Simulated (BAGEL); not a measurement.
**C3H5Si− (SMILES C#CC[SiH2-]): RI-MP2/6-31G(d) (density fitting with qzvpp-jkfit, spherical functions)**

Aim: the energy change on altering one bond length of C3H5Si− at RI-MP2/6-31G* (density fitting with qzvpp-jkfit, spherical functions), from 2 runs. 

The results are computed with BAGEL 1.2.2.

3 further runs of the same task are left out: 1 that didn't finish, 2 set aside as unsound or not needed. Runs told in other sessions of the task aren't counted.

### Step 1. The molecule

The species is C3H5Si− (9 atoms), meant as a singlet with charge -1. SMILES: `C#CC[SiH2-]`. The coordinates come from a GFN2-xTB relaxation. This is one conformer, not always the lowest.

Bond lengths: C1–C2 1.202 Å, C2–C3 1.423 Å, C3–Si4 1.943 Å, C1–H5 1.051 Å, C3–H6 1.097 Å, C3–H7 1.100 Å, Si4–H8 1.494 Å, Si4–H9 1.485 Å. Some angles: C1–C2–C3 177.8°, C2–C3–Si4 111.6°, C2–C1–H5 176.9°, C2–C3–H6 109.6°, C2–C3–H7 109.0°, Si4–C3–H6 107.6°, Si4–C3–H7 111.5°, C3–Si4–H8 98.4°, C3–Si4–H9 100.7°, H6–C3–H7 107.6°.

### Step 2. The energy at RI-MP2/6-31G(d) (density fitting with qzvpp-jkfit, spherical functions)

input.json reads:

```json
{ "bagel": [

{
  "title": "molecule",
  "basis": "6-31gs.json",
  "df_basis": "qzvpp-jkfit",
  "angstrom": true,
  "geometry": [
    { "atom": "C", "xyz": [      -0.356920,       1.729970,      -1.411100 ] },
    { "atom": "C", "xyz": [       0.111590,       0.815270,      -0.787730 ] },
    { "atom": "C", "xyz": [       0.635400,      -0.252570,      -0.006590 ] },
    { "atom": "Si", "xyz": [      -0.779990,      -1.377550,       0.705870 ] },
    { "atom": "H", "xyz": [      -0.812720,       2.498540,      -1.964970 ] },
    { "atom": "H", "xyz": [       1.277610,      -0.884700,      -0.632340 ] },
    { "atom": "H", "xyz": [       1.261580,       0.164970,       0.796260 ] },
    { "atom": "H", "xyz": [       0.052250,      -2.237020,       1.600740 ] },
    { "atom": "H", "xyz": [      -1.388790,      -0.456890,       1.699870 ] }
  ]
},

{
  "title": "hf",
  "charge": -1
},

{
  "title": "mp2",
  "charge": -1,
  "ncore": 8
}

]}
```

The basis set 6-31G* is read from a file made from the Basis Set Exchange's data (not shown).

Launch:

```
BAGEL_NUM_THREADS=1 BAGEL input.json > input.out
```

The log of the run:

```text
* using 1 threads per process

  ===============================================================
  ===============================================================

  *** Geometry ***

  { "atom" : "C", "xyz" : [     -0.674481,      3.269170,     -2.666593 ] },
  { "atom" : "C", "xyz" : [      0.210875,      1.540637,     -1.488594 ] },
  { "atom" : "C", "xyz" : [      1.200732,     -0.477288,     -0.012453 ] },
  { "atom" : "Si", "xyz" : [     -1.473967,     -2.603192,      1.333901 ] },
  { "atom" : "H", "xyz" : [     -1.535818,      4.721556,     -3.713255 ] },
  { "atom" : "H", "xyz" : [      2.414333,     -1.671841,     -1.194949 ] },
  { "atom" : "H", "xyz" : [      2.384041,      0.311748,      1.504713 ] },
  { "atom" : "H", "xyz" : [      0.098738,     -4.227355,      3.024960 ] },
  { "atom" : "H", "xyz" : [     -2.624433,     -0.863397,      3.212289 ] },

  Number of auxiliary basis functions:      443

  Since a DF basis is specified, we compute 2- and 3-index integrals:
    o Being stored without compression. Storage requirement is 0.017 GB

  Number of basis functions:       70
  Number of electrons      :       37

    * METHOD: MOLECULE                             0.19

  *** RHF ***

  === Nuclear Repulsion ===
   127.8812250205

      * DIIS with orbital gradients will be used.

  === RHF iteration (6-31gs.json) ===
      0       -405.20906125          0.01513546           0.04
      1       -405.30379267          0.00556927           0.04
      2       -405.31461985          0.00205002           0.04
      3       -405.31615571          0.00080049           0.04
      4       -405.31641366          0.00011912           0.04
      5       -405.31642972          0.00002756           0.04
      6       -405.31643095          0.00001067           0.04
      7       -405.31643109          0.00000450           0.04
      8       -405.31643112          0.00000214           0.04
      9       -405.31643113          0.00000089           0.04
     10       -405.31643113          0.00000030           0.04
     11       -405.31643113          0.00000012           0.04
     12       -405.31643113          0.00000006           0.04
     13       -405.31643113          0.00000002           0.04
     14       -405.31643113          0.00000001           0.04
    * SCF iteration converged.

    * Permanent dipole moment:
           (   -1.195700,    -1.664688,     0.729886) a.u.

    * METHOD: HF                                   0.71

  *** RHF ***

  === Nuclear Repulsion ===
   127.8812250205

      * DIIS with orbital gradients will be used.

  === RHF iteration (6-31gs.json) ===
      0       -405.31643113          0.00000000           0.04
    * SCF iteration converged.

    * Permanent dipole moment:
           (   -1.195700,    -1.664688,     0.729886) a.u.

  === DF-MP2 calculation ===

    * freezing 8 orbitals
    * 3-index integral transformation done
    * assembly done

      MP2 correlation energy:   -0.4565632061      0.02

      MP2 total energy:       -405.7729943340

    * METHOD: MP2                                  0.12

  ===============================================================
```

Wall time 1.1 s (1 thread of Arm Neoverse V1, shared host).

### Step 3. The distorted shape, same level

calc.json reads:

```json
{ "bagel": [

{
  "title": "molecule",
  "basis": "6-31gs.json",
  "df_basis": "qzvpp-jkfit",
  "angstrom": true,
  "geometry": [
    { "atom": "C", "xyz": [      -0.052535,       1.269663,      -1.908075 ] },
    { "atom": "C", "xyz": [       0.415975,       0.354963,      -1.284705 ] },
    { "atom": "C", "xyz": [       0.939785,      -0.712877,      -0.503565 ] },
    { "atom": "Si", "xyz": [      -0.475605,      -1.837857,       0.208895 ] },
    { "atom": "H", "xyz": [      -0.508335,       2.038233,      -2.461945 ] },
    { "atom": "H", "xyz": [       1.581995,      -1.345007,      -1.129315 ] },
    { "atom": "H", "xyz": [       1.565965,      -0.295337,       0.299285 ] },
    { "atom": "H", "xyz": [       0.356635,      -2.697327,       1.103765 ] },
    { "atom": "H", "xyz": [      -1.388790,      -0.456890,       1.699870 ] }
  ]
},

{ "title": "hf", "charge": -1 },

{ "title": "mp2", "charge": -1, "ncore": 8 }

]}
```

The basis set 6-31G* is read from a file made from the Basis Set Exchange's data (not shown).

Launch:

```
BAGEL_NUM_THREADS=1 BAGEL calc.json > calc.out
```

The log of the run:

```text
* using 1 threads per process

  ===============================================================
  ===============================================================

  *** Geometry ***

  { "atom" : "C", "xyz" : [     -0.099277,      2.399315,     -3.605739 ] },
  { "atom" : "C", "xyz" : [      0.786079,      0.670783,     -2.427741 ] },
  { "atom" : "C", "xyz" : [      1.775936,     -1.347142,     -0.951600 ] },
  { "atom" : "Si", "xyz" : [     -0.898763,     -3.473046,      0.394754 ] },
  { "atom" : "H", "xyz" : [     -0.960614,      3.851702,     -4.652402 ] },
  { "atom" : "H", "xyz" : [      2.989537,     -2.541695,     -2.134096 ] },
  { "atom" : "H", "xyz" : [      2.959245,     -0.558106,      0.565567 ] },
  { "atom" : "H", "xyz" : [      0.673942,     -5.097209,      2.085814 ] },
  { "atom" : "H", "xyz" : [     -2.624433,     -0.863397,      3.212289 ] },

  Number of auxiliary basis functions:      443

  Since a DF basis is specified, we compute 2- and 3-index integrals:
    o Being stored without compression. Storage requirement is 0.017 GB

  Number of basis functions:       70
  Number of electrons      :       37

    * METHOD: MOLECULE                             0.19

  *** RHF ***

  === Nuclear Repulsion ===
   125.7450043969

      * DIIS with orbital gradients will be used.

  === RHF iteration (6-31gs.json) ===
      0       -405.15856739          0.01505036           0.04
      1       -405.25304423          0.00548777           0.04
      2       -405.26410872          0.00189927           0.04
      3       -405.26570245          0.00079330           0.04
      4       -405.26598201          0.00014675           0.04
      5       -405.26601991          0.00003825           0.04
      6       -405.26602335          0.00001218           0.04
      7       -405.26602366          0.00000480           0.04
      8       -405.26602369          0.00000158           0.04
      9       -405.26602370          0.00000063           0.04
     10       -405.26602370          0.00000034           0.04
     11       -405.26602370          0.00000020           0.04
     12       -405.26602370          0.00000009           0.04
     13       -405.26602370          0.00000003           0.04
     14       -405.26602370          0.00000001           0.04
     15       -405.26602370          0.00000000           0.04
    * SCF iteration converged.

    * Permanent dipole moment:
           (   -1.738595,    -0.992519,     1.622087) a.u.

    * METHOD: HF                                   0.74

  *** RHF ***

  === Nuclear Repulsion ===
   125.7450043969

      * DIIS with orbital gradients will be used.

  === RHF iteration (6-31gs.json) ===
      0       -405.26602370          0.00000000           0.04
    * SCF iteration converged.

    * Permanent dipole moment:
           (   -1.738595,    -0.992520,     1.622087) a.u.

  === DF-MP2 calculation ===

    * freezing 8 orbitals
    * 3-index integral transformation done
    * assembly done

      MP2 correlation energy:   -0.4580925482      0.02

      MP2 total energy:       -405.7241162462

    * METHOD: MP2                                  0.12

  ===============================================================
```

It took 1.2 s on 1 thread of Arm Neoverse V1, shared host.

### Step 4. What came out

Level: RI-MP2/6-31G* (density fitting with qzvpp-jkfit, spherical functions), 8 core orbitals frozen.

| quantity | value |
| --- | --- |
| first shape: total energy | -405.77299 Eh |
| first shape: correlation energy (8 core orbitals frozen) | -456.6 mEh |
| distorted shape: total energy | -405.72412 Eh |
| distorted shape: correlation energy (8 core orbitals frozen) | -458.1 mEh |
| energy change with the Si4–H9 bond stretched from 1.485 to 2.228 Å | 1.330 eV |

What this shows: With the Si4–H9 bond stretched from 1.485 to 2.228 Å the energy rises by 1.33 eV (128 kJ/mol). The first shape isn't relaxed at this level, so the change isn't measured from a minimum.
